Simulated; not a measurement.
# VSe: the cost of one run

Method: DFT revPBE + D3(BJ), scalar-relativistic, plane waves, PAW.

1 further run of the same task is left out (set aside as unsound or not needed). Runs told in other sessions of the task aren't counted.

### 1 Starting point

It takes space group P6_3/mmc (No. 194, hexagonal). The conventional cell has a = 3.645 Å, b = 3.645 Å, c = 5.788 Å, α = 90.00°, β = 90.00°, γ = 120.00°. V (site symmetry -3m) has 6 Se at 2.55 Å and 2 V at 2.89 Å in its first shell of neighbours. Around Se (site symmetry -6m2) lie 6 V at 2.55 Å.

Structure file:

```cif
data_structure
_symmetry_space_group_name_H-M 'P6_3/mmc'
_symmetry_Int_Tables_number 194
_cell_length_a 3.6446
_cell_length_b 3.6446
_cell_length_c 5.7880
_cell_angle_alpha 90.000
_cell_angle_beta 90.000
_cell_angle_gamma 120.000
_cell_volume 66.58
loop_
_atom_site_label
_atom_site_type_symbol
_atom_site_symmetry_multiplicity
_atom_site_Wyckoff_symbol
_atom_site_fract_x
_atom_site_fract_y
_atom_site_fract_z
_atom_site_occupancy
V1 V 2 a 0.00000 0.00000 0.00000 1
Se1 Se 2 c 0.33333 0.66667 0.25000 1
```

An earlier run on this cell at PBE gave 5.71 GPa at 16.645 Å³/atom (8×8×4 mesh), metallic, spin moments in the atoms' spheres V 1.73 μB. The cell is compressed at this level.

### 2 At the given cell

input.yaml reads:

```yaml
crystal:
  lattice:
    - [3.6445922548, 0.0, 0.0]
    - [-1.8222961274, 3.1563094791, 0.0]
    - [0.0, 0.0, 5.7879536891]
  atoms:
    - { symbol: V, position: [0.0, 0.0, 0.0], spin: 1.91 }
    - { symbol: V, position: [0.0, 0.0, 0.5], spin: 1.91 }
    - { symbol: Se, position: [0.3333333333, 0.6666666667, 0.25] }
    - { symbol: Se, position: [0.6666666667, 0.3333333333, 0.75] }
basis:
  ecutwfc: 420
  ecutrho_ratio: 4
kpoints:
  mp_grid: { grid: [8, 8, 4] }
hamiltonian:
  xc: revpbe
  dispersion: d3bj
scf:
  occupations: { method: gaussian, width: 0.05 }
output:
  forces: true
  stress: true
  eigenvalues: true
  populations: true
magnetization:
  spin_polarized: true
relax:
  f_tol: 0.02
  max_steps: 40
  cell: { stress_tol: 0.2, fix: [volume] }
checkpoint:
  read: start.run
  write: ck
  compress: false
  write_wavefunctions: false
  write_every: 100000
```

start.run holds the state of a PBE run on this cell.

Started as:

```
> dft run input.yaml --threads 4 --pin off --max-ram 8192MiB --backend cpu --events-out ev --progress --plain --runs-dir out
```

Q: Estimate wall time and peak memory on 4 threads of Arm Neoverse V2, shared host.

About 4.7 s, with a peak of 0.47 GiB.
